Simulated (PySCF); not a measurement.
# C3H4F2Si: core binding energies at several levels of theory, part 2 of 4

PySCF 2.14.0. Atoms count from 0.

### Step 5. X-ray photoelectron lines: PBE, X2C

Job settings and geometry (Å):

```
{"job": {"kind": "xps", "xc": "PBE"}, "charge": 0, "multiplicity": 1}
F      2.904201     0.738212     0.045264
C      2.198094    -0.408347     0.116848
F      2.615333    -1.092186     1.202010
C      0.761807    -0.123751     0.212261
C     -0.436848     0.076970     0.258161
Si    -2.245640     0.388932     0.366706
H      2.424346    -1.011208    -0.780980
H     -2.914925    -0.204391    -0.825616
H     -2.483290     1.859481     0.403581
H     -2.771470    -0.244034     1.609235
```

Level: delta-SCF UKS PBE, pcX-2 on the ionised atom, pcseg-1 elsewhere, spin-free X2C.

What it wrote:

```text
ground state, core basis on atom 0 (F), 139 functions
  cycle   1  E = -606.00358594  |g| = 7.26e-01
  cycle   2  E = -605.73848594  |g| = 1.42e+00
  cycle   3  E = -606.06905019  |g| = 3.33e-01
  cycle   4  E = -606.09598565  |g| = 1.15e-01
  cycle   5  E = -606.09907954  |g| = 3.34e-02
  cycle   6  E = -606.09932838  |g| = 7.35e-03
  cycle   7  E = -606.09933852  |g| = 2.95e-03
  cycle   8  E = -606.09934011  |g| = 6.80e-04
  cycle   9  E = -606.09933873  |g| = 1.76e-04
  E(ground) = -606.09957075 Eh
hole in F 1s of atom 0
  cycle   1  E = -579.75677077  |g| = 2.61e+00
  cycle   2  E = -578.15202219  |g| = 2.77e+00
  cycle   3  E = -579.87855798  |g| = 1.15e+00
  cycle   4  E = -580.17204984  |g| = 9.52e-01
  cycle   5  E = -580.62312883  |g| = 2.87e-01
  cycle   6  E = -580.65835827  |g| = 1.14e-01
  cycle   7  E = -580.66242834  |g| = 5.57e-02
  cycle   8  E = -580.66351765  |g| = 8.89e-03
  cycle   9  E = -580.66354645  |g| = 4.18e-03
  cycle  10  E = -580.66355693  |g| = 9.82e-04
  cycle  11  E = -580.66355765  |g| = 2.35e-04
  E(ion) = -580.66352011 Eh   <S^2> = 0.7547   hole on atom = 1.000   binding energy = 692.150 eV
ground state, core basis on atom 1 (C), 139 functions
  cycle   1  E = -606.05673194  |g| = 1.07e-01
  cycle   2  E = -606.05314220  |g| = 1.63e-01
  cycle   3  E = -606.05708835  |g| = 5.31e-02
  cycle   4  E = -606.05699356  |g| = 5.55e-02
  cycle   5  E = -606.05777662  |g| = 3.53e-03
  cycle   6  E = -606.05777874  |g| = 7.66e-04
  cycle   7  E = -606.05777810  |g| = 2.32e-04
  E(ground) = -606.05785990 Eh
hole in C 1s of atom 1
  cycle   1  E = -594.66494370  |g| = 1.52e+00
  cycle   2  E = -585.81263898  |g| = 3.79e+00
  cycle   3  E = -594.37873067  |g| = 1.18e+00
  cycle   4  E = -594.84859512  |g| = 8.70e-01
  cycle   5  E = -595.16548967  |g| = 2.91e-01
  cycle   6  E = -595.17700581  |g| = 2.38e-01
  cycle   7  E = -595.20327297  |g| = 1.37e-02
  cycle   8  E = -595.20333659  |g| = 8.16e-03
  cycle   9  E = -595.20337141  |g| = 2.40e-03
  cycle  10  E = -595.20337560  |g| = 6.66e-04
  cycle  11  E = -595.20337536  |g| = 1.62e-04
  E(ion) = -595.20343383 Eh   <S^2> = 0.7619   hole on atom = 1.000   binding energy = 295.364 eV
ground state, core basis on atom 3 (C), 139 functions
  cycle   1  E = -606.05387998  |g| = 7.67e-02
  cycle   2  E = -606.05333449  |g| = 5.29e-02
  cycle   3  E = -606.05210013  |g| = 8.66e-02
  cycle   4  E = -606.05391839  |g| = 2.10e-02
  cycle   5  E = -606.05402074  |g| = 1.57e-03
  cycle   6  E = -606.05402366  |g| = 6.77e-04
  cycle   7  E = -606.05402152  |g| = 4.40e-05
  E(ground) = -606.05430056 Eh
hole in C 1s of atom 3
  cycle   1  E = -594.81925819  |g| = 1.53e+00
  cycle   2  E = -591.48049854  |g| = 2.82e+00
  cycle   3  E = -595.19347425  |g| = 5.39e-01
  cycle   4  E = -595.10441687  |g| = 7.80e-01
  cycle   5  E = -595.35820349  |g| = 2.46e-01
  cycle   6  E = -595.38871810  |g| = 6.56e-02
  cycle   7  E = -595.39030335  |g| = 2.17e-02
  cycle   8  E = -595.39048968  |g| = 4.50e-03
  cycle   9  E = -595.39050226  |g| = 1.46e-03
  cycle  10  E = -595.39050783  |g| = 6.24e-04
  cycle  11  E = -595.39050868  |g| = 2.30e-04
  E(ion) = -595.39078366 Eh   <S^2> = 0.7811   hole on atom = 1.000   binding energy = 290.169 eV
ground state, core basis on atom 4 (C), 139 functions
  cycle   1  E = -606.05198809  |g| = 8.32e-02
  cycle   2  E = -606.04681148  |g| = 1.48e-01
  cycle   3  E = -606.05124316  |g| = 6.78e-02
  cycle   4  E = -606.05242687  |g| = 7.64e-03
  cycle   5  E = -606.05243473  |g| = 7.29e-04
  cycle   6  E = -606.05243656  |g| = 2.41e-04
  E(ground) = -606.05287659 Eh
hole in C 1s of atom 4
  cycle   1  E = -594.82522588  |g| = 1.53e+00
  cycle   2  E = -592.59803878  |g| = 2.54e+00
  cycle   3  E = -595.22079333  |g| = 6.37e-01
  cycle   4  E = -595.34259742  |g| = 3.96e-01
  cycle   5  E = -595.38969521  |g| = 1.27e-01
  cycle   6  E = -595.39756449  |g| = 3.74e-02
  cycle   7  E = -595.39801899  |g| = 2.18e-02
  cycle   8  E = -595.39821435  |g| = 6.57e-03
  cycle   9  E = -595.39824257  |g| = 1.49e-03
  cycle  10  E = -595.39824723  |g| = 8.99e-04
  cycle  11  E = -595.39824830  |g| = 7.04e-04
  cycle  12  E = -595.39824891  |g| = 1.59e-04
  E(ion) = -595.39863167 Eh   <S^2> = 0.7825   hole on atom = 1.000   binding energy = 289.917 eV
ground state, core basis on atom 5 (Si), 150 functions
  cycle   1  E = -606.11448656  |g| = 2.67e-01
  cycle   2  E = -606.11450175  |g| = 4.41e-02
  cycle   3  E = -606.11432397  |g| = 4.39e-02
  cycle   4  E = -606.11446271  |g| = 3.17e-02
  cycle   5  E = -606.11471831  |g| = 5.04e-03
  cycle   6  E = -606.11472612  |g| = 7.90e-04
  cycle   7  E = -606.11472549  |g| = 2.30e-04
  E(ground) = -606.11514971 Eh
hole in Si 1s of atom 5
  cycle   1  E = -537.26726592  |g| = 4.41e+00
  cycle   2  E = -534.60133030  |g| = 2.95e+00
  cycle   3  E = -518.64431590  |g| = 4.38e+00
  cycle   4  E = -537.99102605  |g| = 8.22e-01
  cycle   5  E = -538.20491027  |g| = 5.99e-01
  cycle   6  E = -538.33938227  |g| = 1.42e-01
  cycle   7  E = -538.34477341  |g| = 9.05e-02
  cycle   8  E = -538.34699544  |g| = 4.67e-02
  cycle   9  E = -538.34810364  |g| = 7.59e-03
  cycle  10  E = -538.34814602  |g| = 3.25e-03
  cycle  11  E = -538.34815147  |g| = 5.32e-04
  cycle  12  E = -538.34815347  |g| = 1.19e-04
  E(ion) = -538.34854266 Eh   <S^2> = 0.7514   hole on atom = 1.000   binding energy = 1844.023 eV
hole in Si 2p of atom 5
  cycle   1  E = -601.85331739  |g| = 1.23e+00
  cycle   2  E = -600.01403351  |g| = 1.98e+00
  cycle   3  E = -601.53475989  |g| = 1.04e+00
  cycle   4  E = -602.06850821  |g| = 4.81e-01
  cycle   5  E = -602.16523742  |g| = 1.90e-01
  cycle   6  E = -602.17547293  |g| = 8.43e-02
  cycle   7  E = -602.17883116  |g| = 2.63e-02
  cycle   8  E = -602.17916960  |g| = 6.81e-03
  cycle   9  E = -602.17919391  |g| = 2.63e-03
  cycle  10  E = -602.17919831  |g| = 5.94e-04
  cycle  11  E = -602.17919831  |g| = 1.44e-04
  E(ion) = -602.17957396 Eh   <S^2> = 0.7515   hole on atom = 1.002   binding energy = 107.092 eV
  2p3/2 = 106.859 eV   2p1/2 = 107.483 eV
```

It took 19 s on 1 thread of Arm Neoverse V1, shared host; peak memory 0.53 GiB.

Binding energies by hole, beside the orbital energy of the ground state; the difference holds orbital relaxation and, for a density functional, its self-interaction error:

```
       hole  stands for                       environment  ΔSCF (eV; 2p as the shell's mean)  −ε (eV)   ⟨S²⟩
  F1s on F0      F0, F2           fluorine of a CF2 group                             692.15    661.2  0.755
  C1s on C1          C1  propargylic sp3 CH bonded to 2 F                             295.36    274.2  0.762
  C1s on C3          C3                     alkyne carbon                             290.17    269.8  0.781
  C1s on C4          C4                     alkyne carbon                             289.92    269.6  0.782
Si1s on Si5         Si5          silicon bonded to C, 3 H                            1844.02   1784.1  0.751
Si2p on Si5         Si5          silicon bonded to C, 3 H                             107.07     94.7  0.751
```

Each hole run stands for the others of its class of like atoms.

With the spin-orbit splitting: Si5 2p3/2 106.86, 2p1/2 107.48 eV. The table gives each 2p level as the mean over the whole 2p shell (two parts 2p3/2, one part 2p1/2), which differs a little from the single hole in the log.

### Step 6. Core-electron binding energies: HF, X2C

Settings changed since step 5:

```diff
@@ -1,2 +1,2 @@
-{"job": {"kind": "xps", "xc": "PBE"}, "charge": 0, "multiplicity": 1}
+{"job": {"kind": "xps", "xc": "HF"}, "charge": 0, "multiplicity": 1}
 F      2.904201     0.738212     0.045264
```

Method: delta-SCF UKS HF, pcX-2 on the ionised atom, pcseg-1 elsewhere, spin-free X2C.

What it wrote:

```text
ground state, core basis on atom 0 (F), 139 functions
  cycle   1  E = -604.24831759  |g| = 7.96e-01
  cycle   2  E = -604.36268834  |g| = 4.71e-01
  cycle   3  E = -604.39991961  |g| = 8.55e-02
  cycle   4  E = -604.40191243  |g| = 3.63e-02
  cycle   5  E = -604.40229168  |g| = 9.68e-03
  cycle   6  E = -604.40231710  |g| = 2.19e-03
  cycle   7  E = -604.40231946  |g| = 5.93e-04
  cycle   8  E = -604.40231963  |g| = 1.48e-04
  E(ground) = -604.40231963 Eh
hole in F 1s of atom 0
  cycle   1  E = -578.05304605  |g| = 2.56e+00
  cycle   2  E = -578.71421881  |g| = 1.17e+00
  cycle   3  E = -578.94067586  |g| = 9.29e-02
  cycle   4  E = -578.94301968  |g| = 3.54e-02
  cycle   5  E = -578.94353180  |g| = 1.40e-02
  cycle   6  E = -578.94368035  |g| = 5.19e-03
  cycle   7  E = -578.94370425  |g| = 2.27e-03
  cycle   8  E = -578.94371057  |g| = 1.08e-03
  cycle   9  E = -578.94371417  |g| = 7.73e-04
  cycle  10  E = -578.94371673  |g| = 6.63e-04
  cycle  11  E = -578.94371966  |g| = 5.90e-04
  cycle  12  E = -578.94372299  |g| = 5.31e-04
  cycle  13  E = -578.94372666  |g| = 4.72e-04
  E(ion) = -578.94372666 Eh   <S^2> = 0.7628   hole on atom = 1.000   binding energy = 692.764 eV
ground state, core basis on atom 1 (C), 139 functions
  cycle   1  E = -604.35761887  |g| = 6.50e-02
  cycle   2  E = -604.35804105  |g| = 3.80e-02
  cycle   3  E = -604.35825873  |g| = 4.11e-03
  cycle   4  E = -604.35826256  |g| = 1.93e-03
  cycle   5  E = -604.35826346  |g| = 4.08e-04
  E(ground) = -604.35826346 Eh
hole in C 1s of atom 1
  cycle   1  E = -592.90464506  |g| = 1.48e+00
  cycle   2  E = -593.18358484  |g| = 8.77e-01
  cycle   3  E = -593.41773414  |g| = 2.04e-01
  cycle   4  E = -593.43353924  |g| = 6.17e-02
  cycle   5  E = -593.43556933  |g| = 2.38e-02
  cycle   6  E = -593.43623744  |g| = 1.63e-02
  cycle   7  E = -593.43676713  |g| = 1.08e-02
  cycle   8  E = -593.43717627  |g| = 5.74e-03
  cycle   9  E = -593.43731105  |g| = 4.05e-03
  cycle  10  E = -593.43737731  |g| = 3.71e-03
  cycle  11  E = -593.43747323  |g| = 3.47e-03
  cycle  12  E = -593.43760303  |g| = 3.22e-03
  cycle  13  E = -593.43789359  |g| = 2.40e-03
  cycle  14  E = -593.43808283  |g| = 1.02e-03
  cycle  15  E = -593.43807778  |g| = 7.71e-04
  cycle  16  E = -593.43808555  |g| = 1.63e-04
  E(ion) = -593.43808555 Eh   <S^2> = 0.9147   hole on atom = 1.000   binding energy = 297.153 eV
ground state, core basis on atom 3 (C), 139 functions
  cycle   1  E = -604.35425141  |g| = 3.26e-02
  cycle   2  E = -604.35439561  |g| = 6.06e-03
  cycle   3  E = -604.35440439  |g| = 3.24e-03
  cycle   4  E = -604.35440655  |g| = 7.62e-04
  cycle   5  E = -604.35440675  |g| = 3.65e-04
  E(ground) = -604.35440675 Eh
hole in C 1s of atom 3
  cycle   1  E = -593.08480775  |g| = 1.50e+00
  cycle   2  E = -593.30732392  |g| = 9.96e-01
  cycle   3  E = -593.63274394  |g| = 2.20e-01
  cycle   4  E = -593.65344877  |g| = 5.81e-02
  cycle   5  E = -593.65593394  |g| = 2.78e-02
  cycle   6  E = -593.65801061  |g| = 2.52e-02
  cycle   7  E = -593.66074761  |g| = 2.29e-02
  cycle   8  E = -593.66640795  |g| = 1.73e-02
  cycle   9  E = -593.66780181  |g| = 7.48e-03
  cycle  10  E = -593.66772620  |g| = 6.09e-03
  cycle  11  E = -593.66787132  |g| = 1.06e-03
  cycle  12  E = -593.66787368  |g| = 5.07e-04
  cycle  13  E = -593.66787464  |g| = 1.61e-04
  E(ion) = -593.66787464 Eh   <S^2> = 1.2098   hole on atom = 1.000   binding energy = 290.795 eV
ground state, core basis on atom 4 (C), 139 functions
  cycle   1  E = -604.35304074  |g| = 3.05e-02
  cycle   2  E = -604.35313350  |g| = 1.48e-02
  cycle   3  E = -604.35317879  |g| = 6.03e-03
  cycle   4  E = -604.35318730  |g| = 3.41e-04
  E(ground) = -604.35318730 Eh
hole in C 1s of atom 4
  cycle   1  E = -593.09807306  |g| = 1.49e+00
  cycle   2  E = -593.31460669  |g| = 9.92e-01
  cycle   3  E = -593.64239255  |g| = 2.32e-01
  cycle   4  E = -593.66511290  |g| = 5.71e-02
  cycle   5  E = -593.66753808  |g| = 2.78e-02
  cycle   6  E = -593.66923433  |g| = 2.58e-02
  cycle   7  E = -593.67175343  |g| = 2.40e-02
  cycle   8  E = -593.67826676  |g| = 1.85e-02
  cycle   9  E = -593.68055821  |g| = 9.07e-03
  cycle  10  E = -593.68024835  |g| = 1.04e-02
  cycle  11  E = -593.68078702  |g| = 1.55e-03
  cycle  12  E = -593.68079857  |g| = 3.28e-04
  E(ion) = -593.68079857 Eh   <S^2> = 1.2516   hole on atom = 1.000   binding energy = 290.410 eV
ground state, core basis on atom 5 (Si), 150 functions
  cycle   1  E = -604.41454499  |g| = 7.30e-02
  cycle   2  E = -604.41474898  |g| = 8.19e-03
  cycle   3  E = -604.41476232  |g| = 3.77e-03
  cycle   4  E = -604.41476581  |g| = 1.37e-03
  cycle   5  E = -604.41476642  |g| = 4.28e-04
  E(ground) = -604.41476642 Eh
hole in Si 1s of atom 5
  cycle   1  E = -535.44299287  |g| = 4.31e+00
  cycle   2  E = -536.38249428  |g| = 1.00e+00
  cycle   3  E = -536.47846838  |g| = 1.36e-01
  cycle   4  E = -536.48341557  |g| = 8.02e-02
  cycle   5  E = -536.48652442  |g| = 7.88e-03
  cycle   6  E = -536.48657402  |g| = 3.51e-03
  cycle   7  E = -536.48659220  |g| = 1.95e-03
  cycle   8  E = -536.48660330  |g| = 1.17e-03
  cycle   9  E = -536.48660825  |g| = 8.42e-04
  cycle  10  E = -536.48661108  |g| = 7.48e-04
  cycle  11  E = -536.48661357  |g| = 7.25e-04
  cycle  12  E = -536.48661738  |g| = 7.01e-04
  cycle  13  E = -536.48664030  |g| = 5.38e-04
  cycle  14  E = -536.48666305  |g| = 3.16e-04
  cycle  15  E = -536.48666445  |g| = 1.94e-04
  E(ion) = -536.48666445 Eh   <S^2> = 0.7667   hole on atom = 1.000   binding energy = 1848.418 eV
hole in Si 2p of atom 5
  cycle   1  E = -600.15505153  |g| = 1.20e+00
  cycle   2  E = -600.43242600  |g| = 4.07e-01
  cycle   3  E = -600.46533209  |g| = 9.05e-02
  cycle   4  E = -600.46871779  |g| = 3.63e-02
  cycle   5  E = -600.46940640  |g| = 6.84e-03
  cycle   6  E = -600.46946692  |g| = 3.96e-03
  cycle   7  E = -600.46950104  |g| = 2.31e-03
  cycle   8  E = -600.46951903  |g| = 1.73e-03
  cycle   9  E = -600.46952999  |g| = 1.58e-03
  cycle  10  E = -600.46954124  |g| = 1.53e-03
  cycle  11  E = -600.46956282  |g| = 1.46e-03
  cycle  12  E = -600.46963290  |g| = 1.25e-03
  cycle  13  E = -600.46971966  |g| = 8.53e-04
  cycle  14  E = -600.46974306  |g| = 3.32e-04
  cycle  15  E = -600.46974585  |g| = 1.17e-04
  E(ion) = -600.46974585 Eh   <S^2> = 0.8026   hole on atom = 1.002   binding energy = 107.349 eV
  2p3/2 = 107.141 eV   2p1/2 = 107.735 eV
```

Run time: 30 s. Hardware: 1 thread of Arm Neoverse V1, shared host; peak memory 0.53 GiB.

The holes in one table. −ε is the ground-state orbital energy:

```
       hole  stands for                       environment  ΔSCF (eV; 2p as the shell's mean)  −ε (eV)   ⟨S²⟩
  F1s on F0      F0, F2           fluorine of a CF2 group                             692.76    717.0  0.763
  C1s on C1          C1  propargylic sp3 CH bonded to 2 F                  297.15 (doubtful)    311.7  0.915
  C1s on C3          C3                     alkyne carbon                  290.80 (doubtful)    306.7  1.210
  C1s on C4          C4                     alkyne carbon                  290.41 (doubtful)    306.3  1.252
Si1s on Si5         Si5          silicon bonded to C, 3 H                            1848.42   1876.8  0.767
Si2p on Si5         Si5          silicon bonded to C, 3 H                             107.34    115.9  0.803
```

Each hole run stands for the others of its class of like atoms.

Doubtful: the ion did not converge, its hole moved, or its ⟨S²⟩ is well above 0.75.

With the spin-orbit splitting: Si5 2p3/2 107.14, 2p1/2 107.73 eV. The table gives each 2p level as the mean over the whole 2p shell (two parts 2p3/2, one part 2p1/2), which differs a little from the single hole in the log.

(Continued in part 3 of 4.)
